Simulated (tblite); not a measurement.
# A workflow on CH10BNSi3 (SMILES [SiH3]N1CB[SiH2][SiH2]1)

Wanted: the energy (GFN1-xTB), then the energy, then the energy of CH10BNSi3. The setting varied is the starting guess. The job is set up through a Python script.

The calculation is run with tblite 0.8.0.

5 further runs of the same task are left out: 5 set aside as unsound or not needed.

**1. Starting point**

CH10BNSi3: 16 atoms, total charge 0, spin state singlet. SMILES: `[SiH3]N1CB[SiH2][SiH2]1`. The coordinates come from a GFN2-xTB relaxation. This is one conformer, not always the lowest.

Bond lengths: Si1–N2 1.730 Å, N2–C3 1.464 Å, C3–B4 1.568 Å, B4–Si5 1.960 Å, N2–Si6 1.751 Å, Si5–Si6 2.305 Å, Si1–H7 1.469 Å, Si1–H8 1.471 Å, Si1–H9 1.456 Å, C3–H10 1.101 Å, C3–H11 1.104 Å, B4–H12 1.171 Å, Si5–H13 1.474 Å, Si5–H14 1.474 Å, Si6–H15 1.473 Å, Si6–H16 1.469 Å. Some angles: Si1–N2–C3 115.0°, Si1–N2–Si6 124.1°, C3–N2–Si6 120.7°, N2–C3–B4 118.4°, C3–B4–Si5 111.5°, B4–Si5–Si6 93.3°, N2–Si6–Si5 95.7°, N2–Si1–H7 108.1°, N2–Si1–H8 109.8°, N2–Si1–H9 107.3°.

**2. The energy at GFN1-xTB (run 1)**

The input, run.py:

```python
import json
import numpy as np
from tblite.interface import Calculator

symbols = ["Si", "N", "C", "B", "Si", "Si", "H", "H", "H", "H", "H", "H", "H", "H", "H", "H"]
numbers = np.array([14, 7, 6, 5, 14, 14, 1, 1, 1, 1, 1, 1, 1, 1, 1, 1])
positions = np.array([  # bohr
    [-0.167657, -1.184972, 4.354515],
    [-0.158548, -0.279150, 1.213166],
    [1.901064, -1.333995, -0.304246],
    [1.985516, -0.703186, -3.198002],
    [-0.729623, 1.626998, -4.156755],
    [-2.269126, 1.910173, -0.091349],
    [-0.116105, -3.959449, 4.451325],
    [2.108840, -0.214767, 5.618912],
    [-2.456890, -0.169641, 5.493453],
    [1.912554, -3.397917, -0.036150],
    [3.716468, -0.730493, 0.527971],
    [3.607034, -1.622160, -4.390722],
    [0.063570, 4.068807, -5.238132],
    [-2.588169, 0.680528, -6.002621],
    [-1.980830, 4.314264, 1.280951],
    [-4.828099, 0.994941, 0.477685],
])

calculator = Calculator("GFN1-xTB", numbers, positions, charge=0, uhf=0)
calculator.set("guess", 0)  # sad
result = calculator.singlepoint()

print(f"E(total): {result.get('energy') * 627.5095:.8f} kcal/mol")
eps = np.atleast_2d(result.get("orbital-energies")) * 27.211386
occ = np.atleast_2d(result.get("orbital-occupations"))
filled = occ.sum(axis=0) if eps.shape[0] == 1 else occ[0]
homo = np.nonzero(filled > 0.5)[0].max()
print(f"HOMO {eps[0, homo]:.4f} eV")
if homo + 1 < eps.shape[1]:
    print(f"LUMO {eps[0, homo + 1]:.4f} eV, gap {eps[0, homo + 1] - eps[0, homo]:.4f} eV")
mu = result.get("dipole") * 2.541746
print(f"|mu|: {np.linalg.norm(mu):.4f} D, components " + " ".join(f"{c:.4f}" for c in mu))
q = result.get("charges")
print("Charges:", " ".join(f"{s}{i + 1}={c:+.4f}" for i, (s, c) in enumerate(zip(symbols, q))))
out = {k: np.asarray(result.get(k)).tolist() for k in ("energy", "gradient", "charges", "dipole", "orbital-energies", "orbital-occupations")}
out.update(symbols=symbols, positions=(positions * 0.529177210903).tolist())
json.dump(out, open("results.json", "w"))
```

Started as:

```
$ python run.py
```

Output:

```text
------------------------------------------------------------
  cycle        total energy    energy error   density error
------------------------------------------------------------
      1     -17.58529984075  -1.7758666E+01   4.8363412E-01
      2     -17.67362213246  -8.8322292E-02   2.6644823E-01
      3     -17.67476244128  -1.1403088E-03   7.9139394E-02
      4     -17.67578862937  -1.0261881E-03   8.6445315E-03
      5     -17.67594808110  -1.5945173E-04   1.6728280E-03
      6     -17.67595412657  -6.0454708E-06   6.8857184E-04
      7     -17.67595503129  -9.0472147E-07   1.5753381E-04
      8     -17.67595503938  -8.0887794E-09   4.6024223E-05
      9     -17.67595504053  -1.1551577E-09   8.5990429E-06
------------------------------------------------------------

 total:                                   0.039 sec
E(total): -11091.82970951 kcal/mol
HOMO -10.7752 eV
LUMO -8.9627 eV, gap 1.8124 eV
|mu|: 2.2211 D, components 1.8331 -1.2417 0.1755
Charges: Si1=+0.3176 N2=-0.3709 C3=+0.0354 B4=+0.1307 Si5=+0.0812 Si6=+0.2443 H7=-0.0754 H8=-0.0746 H9=-0.0596 H10=+0.0487 H11=+0.0504 H12=-0.0660 H13=-0.0660 H14=-0.0643 H15=-0.0671 H16=-0.0645
```

Run time: 0.58 s. Hardware: 1 thread of Intel Xeon at 2.50GHz (Skylake/Cascade Lake), shared host; peak memory 0.11 GiB.

**3. The energy at GFN1-xTB (run 2)**

The input, job.py:

```python
import json
import numpy as np
from tblite.interface import Calculator

symbols = ["Si", "N", "C", "B", "Si", "Si", "H", "H", "H", "H", "H", "H", "H", "H", "H", "H"]
numbers = np.array([14, 7, 6, 5, 14, 14, 1, 1, 1, 1, 1, 1, 1, 1, 1, 1])
positions = np.array([  # bohr
    [-0.167657, -1.184972, 4.354515],
    [-0.158548, -0.279150, 1.213166],
    [1.901064, -1.333995, -0.304246],
    [1.985516, -0.703186, -3.198002],
    [-0.729623, 1.626998, -4.156755],
    [-2.269126, 1.910173, -0.091349],
    [-0.116105, -3.959449, 4.451325],
    [2.108840, -0.214767, 5.618912],
    [-2.456890, -0.169641, 5.493453],
    [1.912554, -3.397917, -0.036150],
    [3.716468, -0.730493, 0.527971],
    [3.607034, -1.622160, -4.390722],
    [0.063570, 4.068807, -5.238132],
    [-2.588169, 0.680528, -6.002621],
    [-1.980830, 4.314264, 1.280951],
    [-4.828099, 0.994941, 0.477685],
])

calculator = Calculator("GFN1-xTB", numbers, positions, charge=0, uhf=0)
calculator.set("guess", 1)  # eeq
result = calculator.singlepoint()

print(f"E(total): {result.get('energy') * 627.5095:.8f} kcal/mol")
eps = np.atleast_2d(result.get("orbital-energies")) * 27.211386
occ = np.atleast_2d(result.get("orbital-occupations"))
filled = occ.sum(axis=0) if eps.shape[0] == 1 else occ[0]
homo = np.nonzero(filled > 0.5)[0].max()
print(f"HOMO {eps[0, homo]:.4f} eV")
if homo + 1 < eps.shape[1]:
    print(f"LUMO {eps[0, homo + 1]:.4f} eV, gap {eps[0, homo + 1] - eps[0, homo]:.4f} eV")
mu = result.get("dipole") * 2.541746
print(f"|mu|: {np.linalg.norm(mu):.4f} D, components " + " ".join(f"{c:.4f}" for c in mu))
q = result.get("charges")
print("Charges:", " ".join(f"{s}{i + 1}={c:+.4f}" for i, (s, c) in enumerate(zip(symbols, q))))
out = {k: np.asarray(result.get(k)).tolist() for k in ("energy", "gradient", "charges", "dipole", "orbital-energies", "orbital-occupations")}
out.update(symbols=symbols, positions=(positions * 0.529177210903).tolist())
json.dump(out, open("results.json", "w"))
```

Started as:

```
$ python job.py
```

Output:

```text
------------------------------------------------------------
  cycle        total energy    energy error   density error
------------------------------------------------------------
      1     -17.62181027656  -1.7795177E+01   4.5941467E-01
      2     -17.67091844037  -4.9108164E-02   2.7311519E-01
      3     -17.66941927712   1.4991633E-03   5.7740797E-02
      4     -17.67563258394  -6.2133068E-03   1.5673110E-02
      5     -17.67595169381  -3.1910987E-04   1.2747291E-03
      6     -17.67595484406  -3.1502465E-06   4.6429702E-04
      7     -17.67595501141  -1.6735304E-07   1.4096976E-04
      8     -17.67595503948  -2.8070520E-08   4.7778759E-05
      9     -17.67595504003  -5.5263527E-10   1.9239229E-05
------------------------------------------------------------

 total:                                   0.069 sec
E(total): -11091.82970919 kcal/mol
HOMO -10.7751 eV
LUMO -8.9626 eV, gap 1.8125 eV
|mu|: 2.2211 D, components 1.8331 -1.2417 0.1755
Charges: Si1=+0.3176 N2=-0.3709 C3=+0.0354 B4=+0.1308 Si5=+0.0812 Si6=+0.2444 H7=-0.0754 H8=-0.0746 H9=-0.0596 H10=+0.0487 H11=+0.0504 H12=-0.0660 H13=-0.0660 H14=-0.0643 H15=-0.0671 H16=-0.0645
```

Run time: 0.86 s. Hardware: 1 thread of Intel Xeon at 2.50GHz (Skylake/Cascade Lake), shared host; peak memory 0.11 GiB.

**4. A single-point energy at GFN1-xTB (run 3)**

The input, script.py:

```python
"""GFN1-xTB single point"""
import json
import numpy as np
from tblite.interface import Calculator

symbols = ["Si", "N", "C", "B", "Si", "Si", "H", "H", "H", "H", "H", "H", "H", "H", "H", "H"]
numbers = np.array([14, 7, 6, 5, 14, 14, 1, 1, 1, 1, 1, 1, 1, 1, 1, 1])
positions = np.array([  # bohr
    [-0.167657, -1.184972, 4.354515],
    [-0.158548, -0.279150, 1.213166],
    [1.901064, -1.333995, -0.304246],
    [1.985516, -0.703186, -3.198002],
    [-0.729623, 1.626998, -4.156755],
    [-2.269126, 1.910173, -0.091349],
    [-0.116105, -3.959449, 4.451325],
    [2.108840, -0.214767, 5.618912],
    [-2.456890, -0.169641, 5.493453],
    [1.912554, -3.397917, -0.036150],
    [3.716468, -0.730493, 0.527971],
    [3.607034, -1.622160, -4.390722],
    [0.063570, 4.068807, -5.238132],
    [-2.588169, 0.680528, -6.002621],
    [-1.980830, 4.314264, 1.280951],
    [-4.828099, 0.994941, 0.477685],
])

xtb = Calculator("GFN1-xTB", numbers, positions, charge=0, uhf=0)
xtb.set("guess", 2)  # eeqbc
sp = xtb.singlepoint()

print(f"Energy: {sp.get('energy') * 27.211386:.8f} eV")
eps = np.atleast_2d(sp.get("orbital-energies")) * 27.211386
occ = np.atleast_2d(sp.get("orbital-occupations"))
filled = occ.sum(axis=0) if eps.shape[0] == 1 else occ[0]
homo = np.nonzero(filled > 0.5)[0].max()
print(f"HOMO {eps[0, homo]:.4f} eV")
if homo + 1 < eps.shape[1]:
    print(f"LUMO {eps[0, homo + 1]:.4f} eV, gap {eps[0, homo + 1] - eps[0, homo]:.4f} eV")
mu = sp.get("dipole") * 2.541746
print(f"|mu|: {np.linalg.norm(mu):.4f} D, components " + " ".join(f"{c:.4f}" for c in mu))
q = sp.get("charges")
print("Charges:", " ".join(f"{s}{i + 1}={c:+.4f}" for i, (s, c) in enumerate(zip(symbols, q))))
out = {k: np.asarray(sp.get(k)).tolist() for k in ("energy", "gradient", "charges", "dipole", "orbital-energies", "orbital-occupations")}
out.update(symbols=symbols, positions=(positions * 0.529177210903).tolist())
json.dump(out, open("results.json", "w"))
```

Started as:

```
$ python script.py
```

Output:

```text
------------------------------------------------------------
  cycle        total energy    energy error   density error
------------------------------------------------------------
      1     -17.63849545134  -1.7811862E+01   4.4023654E-01
      2     -17.67500404954  -3.6508598E-02   2.5758869E-01
      3     -17.67401449681   9.8955272E-04   4.6677764E-02
      4     -17.67588532663  -1.8708298E-03   5.1687207E-03
      5     -17.67595435121  -6.9024576E-05   1.4298894E-03
      6     -17.67595501056  -6.5934859E-07   5.1779307E-04
      7     -17.67595503642  -2.5862132E-08   5.1526550E-05
      8     -17.67595504050  -4.0790979E-09   1.2504560E-05
------------------------------------------------------------

 total:                                   0.127 sec
Energy: -480.98723553 eV
HOMO -10.7751 eV
LUMO -8.9626 eV, gap 1.8125 eV
|mu|: 2.2209 D, components 1.8330 -1.2416 0.1754
Charges: Si1=+0.3176 N2=-0.3709 C3=+0.0354 B4=+0.1307 Si5=+0.0812 Si6=+0.2444 H7=-0.0754 H8=-0.0746 H9=-0.0596 H10=+0.0487 H11=+0.0504 H12=-0.0660 H13=-0.0660 H14=-0.0643 H15=-0.0671 H16=-0.0645
```

Wall time 0.81 s (1 thread of Intel Xeon at 2.50GHz (Skylake/Cascade Lake), shared host); peak memory 0.11 GiB.

**5. Outcome**

| quantity | value |
| --- | --- |
| run 1, GFN1-xTB: total energy | -17.67596 Eh |
| run 1, GFN1-xTB: dipole moment | 2.22 D |
| run 1, GFN1-xTB: HOMO energy | -10.78 eV |
| run 1, GFN1-xTB: LUMO energy | -8.96 eV |
| run 1, GFN1-xTB: HOMO–LUMO gap | 1.81 eV |
| run 1, GFN1-xTB: largest force on an atom | 1.580 eV/Å |
| run 2, GFN1-xTB: largest force on an atom | 1.581 eV/Å |

The largest force (run 1, GFN1-xTB) is 1.58 eV/Å: the shape isn't a stationary point for this species at this level. The largest force (run 3, GFN1-xTB) is 1.58 eV/Å: the shape isn't a stationary point for this species at this level. The largest force (run 2, GFN1-xTB) is 1.58 eV/Å: the shape isn't a stationary point for this species at this level. Mulliken charges (run 3, GFN1-xTB) run from -0.37 on N2 to +0.32 on Si1.
